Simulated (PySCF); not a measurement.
# C5H5NO (pyridine-n-oxide) at 3 levels

Aim: a comparison of 3 runs (HF/3-21G, B3LYP/6-31G*) of C5H5NO (pyridine-n-oxide). Input form: a Python script.

The results are computed with PySCF 2.14.0.

## 1. Starting point

C5H5NO: 12 atoms, total charge 0, spin state singlet. As SMILES, `[O-][n+]1ccccc1`. Geometry: relaxed at GFN2-xTB.

Bond lengths: O1–N2 1.253 Å, N2–C3 1.355 Å, C3–C4 1.374 Å, C4–C5 1.387 Å, C5–C6 1.387 Å, N2–C7 1.355 Å, C6–C7 1.374 Å, C3–H8 1.079 Å, C4–H9 1.079 Å, C5–H10 1.077 Å, C6–H11 1.079 Å, C7–H12 1.079 Å. Some angles: O1–N2–C3 120.8°, O1–N2–C7 120.9°, C3–N2–C7 118.3°, N2–C3–C4 121.8°, C3–C4–C5 120.1°, C4–C5–C6 117.8°, C5–C6–C7 120.1°, N2–C7–C6 121.9°, N2–C3–H8 115.1°, C4–C3–H8 123.1°.

## 2. Energy and forces at HF/3-21G (run 1)

File run.py:

```python
# [O-][n+]1ccccc1
from pyscf import gto

mol = gto.M(
    atom='''
O   -0.234500  -2.592850   0.129280
N   -0.122410  -1.346860   0.067000
C   -0.053840  -0.598690   1.194750
C    0.069850   0.768900   1.150600
C    0.128430   1.423670  -0.071010
C    0.058190   0.652190  -1.221570
C   -0.065290  -0.713370  -1.128980
H   -0.103810  -1.156630   2.117020
H    0.120520   1.319780   2.076490
H    0.225960   2.495200  -0.124040
H    0.100300   1.108280  -2.198190
H   -0.123400  -1.359610  -1.991340
''',
    verbose=3,
    max_memory=1860,
    basis='3-21g',
    spin=0,
)

mf = mol.RHF()
mf.conv_tol = 1e-10
mf.kernel()
if not mf.converged:
    mf = mf.newton().run(mf.mo_coeff, mf.mo_occ)

energy = mf.e_tot
print('Final energy', energy)
grad = mf.nuc_grad_method().kernel()
mf.analyze()
```

Started as:

```sh
OMP_NUM_THREADS=1 python run.py
```

Output:

```text
converged SCF energy = -319.660028312015
[... 10 lines left out ...]
MO #1   energy= -20.387937621838   occ= 2
[... 8 lines left out ...]
MO #10  energy= -1.08383296970155  occ= 2
[... 8 lines left out ...]
MO #19  energy= -0.62217747370363  occ= 2
[... 8 lines left out ...]
MO #28  energy= 0.240029034519082  occ= 0
[... 8 lines left out ...]
MO #37  energy= 0.518518870013843  occ= 0
[... 8 lines left out ...]
MO #46  energy= 1.02236046692079   occ= 0
[... 8 lines left out ...]
MO #55  energy= 1.32774752311053   occ= 0
[... 8 lines left out ...]
MO #64  energy= 1.79630083244937   occ= 0
[... 8 lines left out ...]
MO #73  energy= 3.34755381686315   occ= 0
[... 13 lines left out ...]
Dipole moment(X, Y, Z, Debye):  0.42592,  4.69087, -0.23351
```

It took 3.9 s on 1 thread of Intel Xeon at 2.70GHz, shared host; peak memory 0.15 GiB.

## 3. Energy and forces at B3LYP/6-31G(d) (spherical functions) (run 2)

File job.py:

```python
import pyscf.grad
from pyscf import gto, dft

system = gto.Mole()
system.atom = [
    ('O', (-0.234500, -2.592850, 0.129280)),
    ('N', (-0.122410, -1.346860, 0.067000)),
    ('C', (-0.053840, -0.598690, 1.194750)),
    ('C', (0.069850, 0.768900, 1.150600)),
    ('C', (0.128430, 1.423670, -0.071010)),
    ('C', (0.058190, 0.652190, -1.221570)),
    ('C', (-0.065290, -0.713370, -1.128980)),
    ('H', (-0.103810, -1.156630, 2.117020)),
    ('H', (0.120520, 1.319780, 2.076490)),
    ('H', (0.225960, 2.495200, -0.124040)),
    ('H', (0.100300, 1.108280, -2.198190)),
    ('H', (-0.123400, -1.359610, -1.991340)),
]
system.max_memory = 1860
system.verbose = 3
system.charge = 0
system.basis = '6-31g*'
system.build()

calc0 = dft.RKS(system, xc='b3lyp')
calc0.grids.level = 5
calc0.conv_tol = 1e-10
calc0.kernel()
if not calc0.converged:
    calc0 = calc0.newton().run(calc0.mo_coeff, calc0.mo_occ)

energy = calc0.e_tot
print(f'total energy: {energy:.8f} hartree')
grad = calc0.Gradients().kernel()
calc0.analyze()
```

Started as:

```sh
OMP_NUM_THREADS=1 python job.py
```

Output:

```text
converged SCF energy = -323.438495730069
[... 13 lines left out ...]
MO #4   energy= -10.2256631539286  occ= 2
[... 12 lines left out ...]
MO #17  energy= -0.477323135321257 occ= 2
[... 12 lines left out ...]
MO #30  energy= 0.128037244358221  occ= 0
[... 12 lines left out ...]
MO #43  energy= 0.559220933870299  occ= 0
[... 12 lines left out ...]
MO #56  energy= 0.834158243566522  occ= 0
[... 12 lines left out ...]
MO #69  energy= 1.21275078572371   occ= 0
[... 12 lines left out ...]
MO #82  energy= 1.89495642475195   occ= 0
[... 12 lines left out ...]
MO #95  energy= 2.30376604064215   occ= 0
[... 12 lines left out ...]
MO #108 energy= 3.44239997107482   occ= 0
[... 13 lines left out ...]
Dipole moment(X, Y, Z, Debye):  0.34578,  3.81132, -0.18966
```

Wall time 65 s (1 thread of Intel Xeon at 2.70GHz, shared host); peak memory 1.1 GiB.

## 4. Energy and gradient at B3LYP/6-31G(d) (Cartesian functions) (run 3)

File job.py:

```python
# [O-][n+]1ccccc1
from pyscf import gto, dft

mol = gto.Mole()
mol.atom = '''
O   -0.234500  -2.592850   0.129280
N   -0.122410  -1.346860   0.067000
C   -0.053840  -0.598690   1.194750
C    0.069850   0.768900   1.150600
C    0.128430   1.423670  -0.071010
C    0.058190   0.652190  -1.221570
C   -0.065290  -0.713370  -1.128980
H   -0.103810  -1.156630   2.117020
H    0.120520   1.319780   2.076490
H    0.225960   2.495200  -0.124040
H    0.100300   1.108280  -2.198190
H   -0.123400  -1.359610  -1.991340
'''
mol.cart = True
mol.max_memory = 1860
mol.verbose = 4
mol.basis = '6-31g*'
mol.build()

calc0 = dft.RKS(mol, xc='b3lyp')
calc0.grids.level = 5
calc0.conv_tol = 1e-10
calc0.kernel()
if not calc0.converged:
    calc0 = calc0.newton().run(calc0.mo_coeff, calc0.mo_occ)

etot = calc0.e_tot
print('Final energy', etot)
grad = calc0.nuc_grad_method().kernel()
calc0.analyze()
```

Started as:

```sh
OMP_NUM_THREADS=1 python job.py
```

Output:

```text
PySCF version 2.14.0

[... 100 lines left out ...]
Total Energy =                        -323.445181441135162
[... 16 lines left out ...]
MO #10  energy= -0.797264884494    occ= 2
[... 14 lines left out ...]
MO #25  energy= -0.212843100535618 occ= 2
[... 14 lines left out ...]
MO #40  energy= 0.456118801105319  occ= 0
[... 14 lines left out ...]
MO #55  energy= 0.822133776262047  occ= 0
[... 14 lines left out ...]
MO #70  energy= 1.26466824829799   occ= 0
[... 14 lines left out ...]
MO #85  energy= 1.94390746683543   occ= 0
[... 14 lines left out ...]
MO #100 energy= 2.6431248692527    occ= 0
[... 14 lines left out ...]
MO #115 energy= 4.60646717701832   occ= 0
[... 130 lines left out ...]
Dipole moment(X, Y, Z, Debye):  0.34730,  3.82807, -0.19050
```

Run time: 67 s. Hardware: 1 thread of Intel Xeon at 2.70GHz, shared host; peak memory 1.2 GiB.

## 5. All runs side by side

```
run                               level  integration grid  Cartesian functions  energy (Eh)  dipole moment (D)  HOMO energy (eV)  LUMO energy (eV)  wall time
  1                            HF/3-21G                 –                   no  -319.660028               4.72             -8.20              2.77      3.9 s
  2  B3LYP/6-31G* (spherical functions)                 5                   no  -323.438496               3.83             -5.78             -0.87       65 s
  3  B3LYP/6-31G* (Cartesian functions)                 5                  yes  -323.445181               3.85             -5.79             -0.88       67 s
```

## 6. Summary of results

| quantity | value |
| --- | --- |
| run 3: total energy | -323.44518 Eh |
| run 3: dipole moment | 3.85 D |
| run 3: HOMO energy | -5.79 eV |
| run 3: LUMO energy | -0.88 eV |
| run 3: HOMO–LUMO gap | 4.91 eV |
| run 3: largest force on an atom | 1.485 eV/Å |

**Reading.** The dipole moment (its size) runs from 3.83 D (B3LYP/6-31G*) to 4.72 D (HF/3-21G). The two ends differ in method and basis. The HOMO–LUMO gap runs from 4.91 eV (B3LYP/6-31G*) to 10.98 eV (HF/3-21G). All runs together took 2.3 min, the longest 67 s.
